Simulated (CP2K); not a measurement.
# One shape, several levels: CH6BSb (SMILES C[BH][SbH2])

We compute a comparison of 3 runs (BLYP-D3(BJ)/DZVP-MOLOPT-SR-GTH, PBE/DZVP-MOLOPT-SR-GTH, PBE/TZV2P-MOLOPT-PBE-GTH) of CH6BSb. 

The results are computed with CP2K 2026.2.

## Step 1: Starting point

CH6BSb has 9 atoms, charge 0, and is taken as a singlet. As SMILES, `C[BH][SbH2]`. The shape is that of a PBE0-D4/def2-TZVP optimisation. This is one conformer, not always the lowest.

Bond lengths: C1–B2 1.551 Å, B2–Sb3 2.227 Å, C1–H4 1.102 Å, C1–H5 1.095 Å, C1–H6 1.091 Å, B2–H7 1.199 Å, Sb3–H8 1.703 Å, Sb3–H9 1.705 Å. Some angles: C1–B2–Sb3 123.7°, C1–B2–H7 119.7°, Sb3–B2–H7 116.5°, B2–C1–H4 105.1°, B2–C1–H5 112.5°, B2–C1–H6 116.5°, B2–Sb3–H8 95.0°, B2–Sb3–H9 95.1°, H4–C1–H5 104.9°, H4–C1–H6 107.2°.

## Step 2: The energy at BLYP-D3(BJ)/DZVP-MOLOPT-SR-GTH (core potential) (run 1)

Contents of run.inp:

```
&GLOBAL
  PROJECT run
  RUN_TYPE ENERGY
  PRINT_LEVEL MEDIUM
&END GLOBAL
&FORCE_EVAL
  METHOD QUICKSTEP
  &DFT
    BASIS_SET_FILE_NAME BASIS_MOLOPT
    POTENTIAL_FILE_NAME GTH_POTENTIALS
    &QS
      METHOD GPW
      EPS_DEFAULT 1.0E-10
    &END QS
    &MGRID
      CUTOFF 400
      REL_CUTOFF 50
      NGRIDS 4
    &END MGRID
    &POISSON
      PERIODIC NONE
      POISSON_SOLVER WAVELET
    &END POISSON
    &SCF
      SCF_GUESS ATOMIC
      EPS_SCF 1.0E-06
      MAX_SCF 80
      ADDED_MOS 10
      &DIAGONALIZATION
        ALGORITHM STANDARD
      &END DIAGONALIZATION
      &MIXING
        METHOD BROYDEN_MIXING
        ALPHA 0.4
        NBUFFER 4
      &END MIXING
    &END SCF
    &XC
      &XC_FUNCTIONAL BLYP
      &END XC_FUNCTIONAL
      &VDW_POTENTIAL
        POTENTIAL_TYPE PAIR_POTENTIAL
        &PAIR_POTENTIAL
          TYPE DFTD3(BJ)
          PARAMETER_FILE_NAME dftd3.dat
          REFERENCE_FUNCTIONAL BLYP
          R_CUTOFF 15
        &END PAIR_POTENTIAL
      &END VDW_POTENTIAL
    &END XC
    &PRINT
      &MOMENTS
        PERIODIC F
        REFERENCE COM
        MAX_MOMENT 1
      &END MOMENTS
      &MO ON
        ENERGIES T
        OCCUPATION_NUMBERS T
        NDIGITS 6
        &EACH
          QS_SCF 0
        &END EACH
        ADD_LAST NUMERIC
      &END MO
      &HIRSHFELD OFF
      &END HIRSHFELD
    &END PRINT
  &END DFT
  &SUBSYS
    &CELL
      ABC 14.1 14.1 14.1
      PERIODIC NONE
    &END CELL
    &COORD
      C     -0.696500     0.976700    -0.600500
      B      0.386200    -0.132200    -0.547000
      Sb     1.415200    -0.767000     1.323700
      H     -1.637800     0.449300    -0.824500
      H     -0.551700     1.662600    -1.441500
      H     -0.856700     1.545300     0.316400
      H      0.752700    -0.653500    -1.562200
      H      1.258000    -2.435000     1.019200
      H      0.019000    -0.692400     2.299200
    &END COORD
    &TOPOLOGY
      &CENTER_COORDINATES
      &END CENTER_COORDINATES
    &END TOPOLOGY
    &KIND C
      BASIS_SET DZVP-MOLOPT-SR-GTH-q4
      POTENTIAL GTH-BLYP-q4
    &END KIND
    &KIND B
      BASIS_SET DZVP-MOLOPT-SR-GTH-q3
      POTENTIAL GTH-BLYP-q3
    &END KIND
    &KIND Sb
      BASIS_SET DZVP-MOLOPT-SR-GTH-q5
      POTENTIAL GTH-BLYP-q5
    &END KIND
    &KIND H
      BASIS_SET DZVP-MOLOPT-SR-GTH-q1
      POTENTIAL GTH-BLYP-q1
    &END KIND
  &END SUBSYS
&END FORCE_EVAL
```

Command:

```console
$ OMP_NUM_THREADS=1 cp2k.psmp -i run.inp > run.out 2>&1
```

Standard output:

```text
CP2K| version string:                                       CP2K version 2026.2
[...]
 GLOBAL| Method name                                                        CP2K
[...]
 GLOBAL| Run type                                                         ENERGY
[...]
 DFT| Spin restricted Kohn-Sham (RKS) calculation                            RKS
 DFT| Multiplicity                                                             1
[...]
 DFT| Charge                                                                   0
[...]
 FUNCTIONAL| BECKE88:
 FUNCTIONAL| LYP:
[...]
 QS| Method:                                                                 GPW
[...]
 QS| Density cutoff [a.u.]:                                                200.0
[...]
 QS| Relative density cutoff [a.u.]:                                        25.0
[...]
                             - Atoms:                                          9
[...]
                             - Spherical basis functions:                     69
[...]
 Number of electrons:                                                         18
[...]
     1 NoMix/Diag. 0.40E+00    5.8     1.12973869       -16.5452853079 -1.65E+01
[...]
  *** SCF run converged in    21 steps ***
[...]
  Overlap energy of the core charge distribution:               0.00000361285688
  Self energy of the core charge distribution:                -39.75384914841433
  Core Hamiltonian energy:                                     11.69265099486684
  Hartree energy:                                              16.82902944023074
  Exchange-correlation energy:                                 -6.21402204083761
  Dispersion energy:                                           -0.01364048498873
  Total energy:                                               -17.45982762628621
[...]
 ENERGY| Total FORCE_EVAL ( QS ) energy [hartree]            -17.459827626286209
[...]
```

Wall time 2 min (1 thread of Arm Neoverse V1, shared host); peak memory 3.1 GiB.

## Step 3: A single-point energy at PBE/DZVP-MOLOPT-SR-GTH (core potential) (run 2)

Contents of calc.inp:

```
&GLOBAL
 PROJECT_NAME calc
 RUN_TYPE ENERGY
 PRINT_LEVEL MEDIUM
&END

&FORCE_EVAL
 METHOD Quickstep
 &DFT
  BASIS_SET_FILE_NAME BASIS_MOLOPT
  POTENTIAL_FILE_NAME GTH_POTENTIALS
  &QS
   METHOD GPW
   EPS_DEFAULT 1.0E-10
  &END
  &MGRID
   CUTOFF 400
   REL_CUTOFF 50
   NGRIDS 4
  &END
  &POISSON
   PERIODIC NONE
   POISSON_SOLVER WAVELET
  &END
  &SCF
   SCF_GUESS ATOMIC
   EPS_SCF 1.0E-06
   MAX_SCF 50
   &OT
    MINIMIZER DIIS
    PRECONDITIONER FULL_ALL
   &END
   &OUTER_SCF
    EPS_SCF 1.0E-06
    MAX_SCF 8
   &END
  &END
  &XC
   &XC_FUNCTIONAL PBE
   &END
  &END
  &PRINT
   &MOMENTS
    PERIODIC F
    REFERENCE COM
    MAX_MOMENT 1
   &END
   &MO_CUBES
    NLUMO 3
    NHOMO -1
    WRITE_CUBE F
   &END
   &HIRSHFELD OFF
   &END
  &END
 &END
 &SUBSYS
  &CELL
   ABC 14.1 14.1 14.1
   PERIODIC NONE
  &END
  &COORD
   SCALED T
   C    0.45849645   0.59665957   0.43127660
   B    0.53528369   0.51801418   0.43507092
   Sb   0.60826241   0.47299291   0.56774468
   H    0.39173759   0.55925532   0.41539007
   H    0.46876596   0.64530496   0.37163121
   H    0.44713475   0.63698582   0.49630496
   H    0.56127660   0.48104255   0.36307092
   H    0.59711348   0.35469504   0.54614894
   H    0.50924113   0.47828369   0.63692908
  &END
  &KIND C
   BASIS_SET DZVP-MOLOPT-SR-GTH-q4
   POTENTIAL GTH-PBE-q4
  &END
  &KIND B
   BASIS_SET DZVP-MOLOPT-SR-GTH-q3
   POTENTIAL GTH-PBE-q3
  &END
  &KIND Sb
   BASIS_SET DZVP-MOLOPT-SR-GTH-q5
   POTENTIAL GTH-PBE-q5
  &END
  &KIND H
   BASIS_SET DZVP-MOLOPT-SR-GTH-q1
   POTENTIAL GTH-PBE-q1
  &END
 &END
&END
```

Command:

```console
$ OMP_NUM_THREADS=1 cp2k.psmp -i calc.inp -o calc.out
```

Standard output:

```text
CP2K| version string:                                       CP2K version 2026.2
[...]
 GLOBAL| Method name                                                        CP2K
[...]
 GLOBAL| Run type                                                         ENERGY
[...]
 DFT| Spin restricted Kohn-Sham (RKS) calculation                            RKS
 DFT| Multiplicity                                                             1
[...]
 DFT| Charge                                                                   0
[...]
 FUNCTIONAL| PBE:
 QS| Method:                                                                 GPW
[...]
 QS| Density cutoff [a.u.]:                                                200.0
[...]
 QS| Relative density cutoff [a.u.]:                                        25.0
[...]
                             - Atoms:                                          9
[...]
                             - Spherical basis functions:                     69
[...]
 Number of electrons:                                                         18
[...]
     1 OT DIIS     0.15E+00    6.3     0.18892953       -16.0483398520 -1.60E+01
[...]
    29 OT DIIS     0.15E+00    5.7     0.00000095       -17.5146280212 -5.28E-11
  *** SCF run converged in    29 steps ***
[...]
  Overlap energy of the core charge distribution:               0.00000319416852
  Self energy of the core charge distribution:                -39.81045980663752
  Core Hamiltonian energy:                                     11.62661438459991
  Hartree energy:                                              16.94376788924162
  Exchange-correlation energy:                                 -6.27455368261127
  Total energy:                                               -17.51462802123873
[...]
 HOMO - LUMO gap [eV] :    3.429705
 ENERGY| Total FORCE_EVAL ( QS ) energy [hartree]            -17.514628021238732
[...]
```

Wall time 2.7 min (1 thread of Arm Neoverse V1, shared host); peak memory 1.9 GiB.

## Step 4: A single-point energy at PBE/TZV2P-MOLOPT-PBE-GTH (core potential) (run 3)

Contents of molecule.xyz:

```xyz
9

C     -0.696500     0.976700    -0.600500
B      0.386200    -0.132200    -0.547000
Sb     1.415200    -0.767000     1.323700
H     -1.637800     0.449300    -0.824500
H     -0.551700     1.662600    -1.441500
H     -0.856700     1.545300     0.316400
H      0.752700    -0.653500    -1.562200
H      1.258000    -2.435000     1.019200
H      0.019000    -0.692400     2.299200
```

Contents of gas.inp:

```
&FORCE_EVAL
    METHOD QUICKSTEP
    &DFT
        BASIS_SET_FILE_NAME BASIS_MOLOPT_UZH
        POTENTIAL_FILE_NAME POTENTIAL_UZH
        ! Quickstep
        &QS
            METHOD GPW
            EPS_DEFAULT 1.0E-10
        &END QS
        &MGRID
            CUTOFF 400
            REL_CUTOFF 50
            NGRIDS 4
        &END MGRID
        ! no periodic images
        &POISSON
            PERIODIC NONE
            POISSON_SOLVER WAVELET
        &END POISSON
        &SCF
            SCF_GUESS ATOMIC
            EPS_SCF 1.0E-06
            MAX_SCF 150
            ADDED_MOS 5
            &DIAGONALIZATION
                ALGORITHM STANDARD
            &END DIAGONALIZATION
            &MIXING
                METHOD PULAY_MIXING
                ALPHA 0.2
                NBUFFER 8
            &END MIXING
        &END SCF
        &XC
            &XC_FUNCTIONAL PBE
            &END XC_FUNCTIONAL
        &END XC
        &PRINT
            &MOMENTS
                PERIODIC F
                REFERENCE COM
                MAX_MOMENT 1
            &END MOMENTS
            &MO ON
                ENERGIES T
                OCCUPATION_NUMBERS T
                NDIGITS 6
                &EACH
                    QS_SCF 0
                &END EACH
                ADD_LAST NUMERIC
            &END MO
            &HIRSHFELD OFF
            &END HIRSHFELD
        &END PRINT
    &END DFT
    &SUBSYS
        ! vacuum box
        &CELL
            ABC 14.1 14.1 14.1
            PERIODIC NONE
        &END CELL
        &TOPOLOGY
            COORD_FILE_NAME molecule.xyz
            COORD_FILE_FORMAT XYZ
            &CENTER_COORDINATES
            &END CENTER_COORDINATES
        &END TOPOLOGY
        &KIND C
            BASIS_SET TZV2P-MOLOPT-PBE-GTH-q4
            POTENTIAL GTH-PBE-q4
        &END KIND
        &KIND B
            BASIS_SET TZV2P-MOLOPT-PBE-GTH-q3
            POTENTIAL GTH-PBE-q3
        &END KIND
        &KIND Sb
            BASIS_SET TZV2P-MOLOPT-PBE-GTH-q5
            POTENTIAL GTH-PBE-q5
        &END KIND
        &KIND H
            BASIS_SET TZV2P-MOLOPT-PBE-GTH-q1
            POTENTIAL GTH-PBE-q1
        &END KIND
    &END SUBSYS
&END FORCE_EVAL
&GLOBAL
    PROJECT gas
    RUN_TYPE ENERGY
    PRINT_LEVEL MEDIUM
&END GLOBAL
```

Command:

```console
$ OMP_NUM_THREADS=1 cp2k.psmp -i gas.inp -o gas.out
```

Standard output:

```text
CP2K| version string:                                       CP2K version 2026.2
[...]
 GLOBAL| Method name                                                        CP2K
[...]
 GLOBAL| Run type                                                         ENERGY
[...]
 DFT| Spin restricted Kohn-Sham (RKS) calculation                            RKS
 DFT| Multiplicity                                                             1
[...]
 DFT| Charge                                                                   0
[...]
 FUNCTIONAL| PBE:
 QS| Method:                                                                 GPW
[...]
 QS| Density cutoff [a.u.]:                                                200.0
[...]
 QS| Relative density cutoff [a.u.]:                                        25.0
[...]
                             - Atoms:                                          9
[...]
                             - Spherical basis functions:                    171
[...]
 Number of electrons:                                                         18
[...]
     1 NoMix/Diag. 0.20E+00    6.3     0.96243615       -17.0021777288 -1.70E+01
[...]
    18 Pulay/Diag. 0.20E+00    6.2     0.00000090       -17.5266853531 -2.96E-06
  *** SCF run converged in    18 steps ***
[...]
  Overlap energy of the core charge distribution:               0.00000327044974
  Self energy of the core charge distribution:                -39.77711123727498
  Core Hamiltonian energy:                                     11.54418047957367
  Hartree energy:                                              16.96833845700481
  Exchange-correlation energy:                                 -6.26209632286481
  Total energy:                                               -17.52668535311157
[...]
 ENERGY| Total FORCE_EVAL ( QS ) energy [hartree]            -17.526685353111567
[...]
```

It took 2 min on 1 thread of Arm Neoverse V1, shared host; peak memory 3.5 GiB.

## Step 5: All runs side by side

| run | level | core potential | iteration cap | energy (Eh) | dipole moment (D) | HOMO energy (eV) | LUMO energy (eV) | wall time |
| --- | --- | --- | --- | --- | --- | --- | --- | --- |
| 1 | BLYP-D3(BJ)/DZVP-MOLOPT-SR-GTH (core potential) | GTH-BLYP | 80 | -17.459828 | 0.95 | -5.52 | -1.99 | 2 min |
| 2 | PBE/DZVP-MOLOPT-SR-GTH (core potential) | GTH-PBE | 50 | -17.514628 | 1.03 | -5.68 | -2.25 | 2.7 min |
| 3 | PBE/TZV2P-MOLOPT-PBE-GTH (core potential) | GTH-PBE | 150 | -17.526685 | 1.12 | -5.81 | -2.44 | 2 min |

## Step 6: Results

| quantity | value |
| --- | --- |
| run 3: total energy | -17.52669 Eh |
| run 3: dipole moment | 1.12 D |
| run 3: HOMO energy | -5.81 eV |
| run 3: LUMO energy | -2.44 eV |
| run 3: HOMO–LUMO gap | 3.37 eV |

What this shows: The dipole moment (its size) runs from 0.95 D (BLYP-D3(BJ)/DZVP-MOLOPT-SR-GTH) to 1.12 D (PBE/TZV2P-MOLOPT-PBE-GTH). The two ends differ in method and basis. The HOMO–LUMO gap runs from 3.37 eV (PBE/TZV2P-MOLOPT-PBE-GTH) to 3.53 eV (BLYP-D3(BJ)/DZVP-MOLOPT-SR-GTH). Totals of different functionals can't be ranked against each other. All runs together took 6.7 min, the longest 2.7 min.
